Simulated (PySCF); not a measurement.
# C2H8BN (SMILES BN(C)C): levels of theory compared

We compute a comparison of 6 runs (HF/STO-3G, HF/3-21G, B3LYP/6-31G*, B2PLYP/cc-pVDZ, wB97M-V/cc-pVDZ, SCS-MP2/cc-pVDZ) of C2H8BN. Input form: a Python script.

Program for the calculation: PySCF 2.14.0.

1 further run of the same task is left out (set aside as unsound or not needed).

### Step 1. Starting point

The species is C2H8BN (12 atoms), meant as a singlet with charge 0. As SMILES, `BN(C)C`. The coordinates come from a PBE0-D4/def2-TZVP relaxation.

Bond lengths: B1–N2 1.385 Å, N2–C3 1.445 Å, N2–C4 1.445 Å, B1–H5 1.198 Å, B1–H6 1.198 Å, C3–H7 1.096 Å, C3–H8 1.088 Å, C3–H9 1.096 Å, C4–H10 1.096 Å, C4–H11 1.088 Å, C4–H12 1.096 Å. Some angles: B1–N2–C3 123.4°, B1–N2–C4 123.4°, C3–N2–C4 113.1°, N2–B1–H5 118.9°, N2–B1–H6 118.9°, N2–C3–H7 110.9°, N2–C3–H8 109.9°, N2–C3–H9 110.9°, N2–C4–H10 110.9°, N2–C4–H11 109.9°.

### Step 2. The energy at HF/STO-3G (run 1)

job.py

```python
from pyscf import gto

mol = gto.M(
    atom='''
B     -0.216185     2.968004     0.037228
N     -0.016063     0.359048     0.009260
C     -1.092262    -1.253455     1.933001
C      1.290116    -1.029145    -1.946607
H      0.735103     4.157586    -1.636692
H     -1.334903     3.962756     1.734769
H     -2.458534    -2.574563     1.108891
H     -2.047518    -0.108848     3.350106
H      0.379835    -2.376331     2.862557
H      0.004535    -2.341938    -2.903564
H      2.059046     0.277790    -3.336311
H      2.842148    -2.145217    -1.148387
''',
    basis='sto-3g',
    max_memory=1860,
    spin=0,
    verbose=4,
    charge=0,
    unit='bohr',
)

mf = mol.RHF()
mf.conv_tol = 1e-10
mf.kernel()
if not mf.converged:
    mf = mf.newton().run(mf.mo_coeff, mf.mo_occ)

energy = mf.e_tot
print('Final energy', energy)
```

On the command line:

```console
OMP_NUM_THREADS=1 python job.py
```

Output:

```text
PySCF version 2.14.0

[INPUT] num. atoms = 12
[INPUT] num. electrons = 32
[INPUT] charge = 0
[INPUT] spin (= nelec alpha-beta = 2S) = 0
[INPUT] symmetry False subgroup None
[INPUT] Mole.unit = bohr
[INPUT] Symbol           X                Y                Z      unit          X                Y                Z       unit  Magmom
[INPUT]  1 B     -0.114400175343   1.570600078719   0.019700209208 AA   -0.216185000000   2.968004000000   0.037228000000 Bohr   0.0
[INPUT]  2 N     -0.008500173539   0.190000019226   0.004900180973 AA   -0.016063000000   0.359048000000   0.009260000000 Bohr   0.0
[INPUT]  3 C     -0.578000158754  -0.663299820914   1.022900077886 AA   -1.092262000000  -1.253455000000   1.933001000000 Bohr   0.0
[INPUT]  4 C      0.682699986643  -0.544600080732  -1.030100063017 AA    1.290116000000  -1.029145000000  -1.946607000000 Bohr   0.0
[INPUT]  5 H      0.388999755279   2.200099763640  -0.866100107695 AA    0.735103000000   4.157586000000  -1.636692000000 Bohr   0.0
[INPUT]  6 H     -0.706400246389   2.097000167636   0.918000221010 AA   -1.334903000000   3.962756000000   1.734769000000 Bohr   0.0
[INPUT]  7 H     -1.301000165072  -1.362400067678   0.586799846594 AA   -2.458534000000  -2.574563000000   1.108891000000 Bohr   0.0
[INPUT]  8 H     -1.083499864548  -0.057599881054   1.772799749366 AA   -2.047518000000  -0.108848000000   3.350106000000 Bohr   0.0
[INPUT]  9 H      0.201000025910  -1.257500210803   1.514799929360 AA    0.379835000000  -2.376331000000   2.862557000000 Bohr   0.0
[INPUT] 10 H      0.002399818652  -1.239300218988  -1.536499899248 AA    0.004535000000  -2.341938000000  -2.903564000000 Bohr   0.0
[INPUT] 11 H      1.089600219436   0.147000137421  -1.765499749742 AA    2.059046000000   0.277790000000  -3.336311000000 Bohr   0.0
[INPUT] 12 H      1.503999951662  -1.135199948878  -0.607700229717 AA    2.842148000000  -2.145217000000  -1.148387000000 Bohr   0.0

nuclear repulsion = 121.933457349328
number of shells = 20
number of NR pGTOs = 84
number of NR cGTOs = 28
basis = sto-3g
ecp = {}

******** <class 'pyscf.scf.hf.RHF'> ********
method = RHF
initial guess = minao
damping factor = 0
level_shift factor = 0
DIIS = <class 'pyscf.scf.diis.CDIIS'>
diis_start_cycle = 1
diis_space = 8
diis_damp = 0
SCF conv_tol = 1e-10
SCF conv_tol_grad = None
SCF max_cycles = 50
direct_scf = True
direct_scf_tol = 1e-13
Set gradient conv threshold to 1e-05
Initial guess from minao.
init E= -158.135828190924
  HOMO = -0.212215357254729  LUMO = 0.199018111095105  gap/eV = 11.19023
cycle= 1 E= -157.58850489338  delta_E= 0.547  |g|= 0.26  |ddm|=  3.9
  HOMO = -0.304778511769193  LUMO = 0.338508512809654  gap/eV = 17.50473
cycle= 2 E= -157.616387578671  delta_E= -0.0279  |g|= 0.0741  |ddm|= 0.443
  HOMO = -0.330133786322396  LUMO = 0.332442024551116  gap/eV = 18.02961
cycle= 3 E= -157.618469339215  delta_E= -0.00208  |g|= 0.0249  |ddm|= 0.126
  HOMO = -0.322438845979733  LUMO = 0.333715905113263  gap/eV = 17.85488
cycle= 4 E= -157.618691567421  delta_E= -0.000222  |g|= 0.00318  |ddm|= 0.0413
  HOMO = -0.323897412212132  LUMO = 0.333607507043361  gap/eV = 17.89162
cycle= 5 E= -157.618699205642  delta_E= -7.64e-06  |g|= 0.00162  |ddm|= 0.00647
  HOMO = -0.323855849251403  LUMO = 0.333359589243734  gap/eV = 17.88374
cycle= 6 E= -157.618701030839  delta_E= -1.83e-06  |g|= 0.000229  |ddm|= 0.00432
  HOMO = -0.323849765618338  LUMO = 0.333358609949194  gap/eV = 17.88355
cycle= 7 E= -157.618701072891  delta_E= -4.21e-08  |g|= 3.16e-05  |ddm|= 0.000706
  HOMO = -0.323843319196857  LUMO = 0.333366949630342  gap/eV = 17.88360
cycle= 8 E= -157.618701073457  delta_E= -5.66e-10  |g|= 3.79e-06  |ddm|= 7.78e-05
  HOMO = -0.323844480203214  LUMO = 0.333365135987134  gap/eV = 17.88358
cycle= 9 E= -157.618701073465  delta_E= -7.67e-12  |g|= 5.13e-07  |ddm|= 8.81e-06
  HOMO = -0.323844148328658  LUMO = 0.333365637322036  gap/eV = 17.88359
Extra cycle  E= -157.618701073465  delta_E= -2.84e-13  |g|= 1.51e-07  |ddm|= 8.72e-07
converged SCF energy = -157.618701073465
Final energy -157.6187010734654
```

Wall time 1 s (1 thread of Intel Xeon at 2.70GHz, shared host); peak memory 0.12 GiB.

### Step 3. The energy at HF/3-21G (run 2)

run.py

```python
from pyscf import gto, scf

mol = gto.M(
    atom='''
B   -0.114400   1.570600   0.019700
N   -0.008500   0.190000   0.004900
C   -0.578000  -0.663300   1.022900
C    0.682700  -0.544600  -1.030100
H    0.389000   2.200100  -0.866100
H   -0.706400   2.097000   0.918000
H   -1.301000  -1.362400   0.586800
H   -1.083500  -0.057600   1.772800
H    0.201000  -1.257500   1.514800
H    0.002400  -1.239300  -1.536500
H    1.089600   0.147000  -1.765500
H    1.504000  -1.135200  -0.607700
''',
    verbose=3,
    max_memory=1860,
    basis='3-21g',
)

myscf = scf.RHF(mol)
myscf.conv_tol = 1e-10
myscf.kernel()
if not myscf.converged:
    myscf = myscf.newton().run(myscf.mo_coeff, myscf.mo_occ)

e_tot = myscf.e_tot
print('Final energy', e_tot)
```

On the command line:

```console
OMP_NUM_THREADS=1 python run.py
```

Output:

```text
converged SCF energy = -158.663046698849
Final energy -158.66304669884866
```

Wall time 1 s (1 thread of Intel Xeon at 2.70GHz, shared host); peak memory 0.11 GiB.

Runs 3 to 5 aren't shown in full; the table further down has their settings and results.

### Step 4. A single-point energy at SCS-MP2/cc-pVDZ (run 6)

start.xyz

```xyz
12
C2H8BN
B     -0.114400     1.570600     0.019700
N     -0.008500     0.190000     0.004900
C     -0.578000    -0.663300     1.022900
C      0.682700    -0.544600    -1.030100
H      0.389000     2.200100    -0.866100
H     -0.706400     2.097000     0.918000
H     -1.301000    -1.362400     0.586800
H     -1.083500    -0.057600     1.772800
H      0.201000    -1.257500     1.514800
H      0.002400    -1.239300    -1.536500
H      1.089600     0.147000    -1.765500
H      1.504000    -1.135200    -0.607700
```

run.py

```python
# BN(C)C
from pyscf import gto, scf, mp

mol = gto.M(
    atom='start.xyz',
    max_memory=1860,
    charge=0,
    verbose=3,
    basis='cc-pvdz',
)

mf = scf.RHF(mol)
mf.conv_tol = 1e-10
mf.kernel()
if not mf.converged:
    mf = mf.newton().run(mf.mo_coeff, mf.mo_occ)

pt = mp.MP2(mf, frozen=4).run()
energy = mf.e_tot + 1.2 * pt.e_corr_os + pt.e_corr_ss / 3
print(f'total energy: {energy:.8f} hartree')
```

On the command line:

```console
OMP_NUM_THREADS=1 python run.py
```

Output:

```text
converged SCF energy = -159.555478764017
E(RMP2) = -160.106415290658  E_corr = -0.550936526640977
E(SCS-RMP2) = -160.10968866342  E_corr = -0.554209899402268
total energy: -160.10968866 hartree
```

Run time: 3.9 s. Hardware: 1 thread of Intel Xeon at 2.70GHz, shared host; peak memory 0.24 GiB.

### Step 5. Overview of the runs

```csv
run,level,integration grid,frozen core orbitals,energy (Eh),dipole moment (D) of the reference,HOMO energy (eV),LUMO energy (eV),wall time
1,HF/STO-3G,–,–,-157.618701,1.68,-8.81,9.07,1 s
2,HF/3-21G,–,–,-158.663047,1.99,-10.29,4.59,1 s
3,B3LYP/6-31G* (spherical functions),5,–,-160.655051,2.05,-6.99,0.67,19 s
4,B2PLYP/cc-pVDZ,5,4,-160.461301,1.97,-8.41,1.84,27 s
5,wB97M-V/cc-pVDZ,5,–,-160.552162,2.07,-9.63,2.51,2.4 min
6,SCS-MP2/cc-pVDZ,–,4,-160.109689,1.79,-10.33,4.00,3.9 s
```

### Step 6. What came out

| quantity | value |
| --- | --- |
| run 6: total energy | -160.10969 Eh |
| run 6: dipole moment (Hartree–Fock density) | 1.79 D |
| run 6: HOMO energy (Hartree–Fock orbitals) | -10.33 eV |
| run 6: LUMO energy (Hartree–Fock orbitals) | 4.00 eV |
| run 6: HOMO–LUMO gap (Hartree–Fock orbitals) | 14.33 eV |
| run 6: correlation energy (4 core orbitals frozen) | -554.2 mEh |

**Reading.** Over runs 1, 2, 3, 4, 5 the dipole moment (its size) runs from 1.68 D (HF/STO-3G) to 2.07 D (wB97M-V/cc-pVDZ). The two ends differ in method and basis. Over runs 1, 2, 3, 4, 5 the HOMO–LUMO gap runs from 7.66 eV (B3LYP/6-31G*) to 17.88 eV (HF/STO-3G). Totals of different functionals can't be ranked against each other. In run 1 the basis is minimal, so the values are rough. All runs together took 3.3 min, the longest 2.4 min.
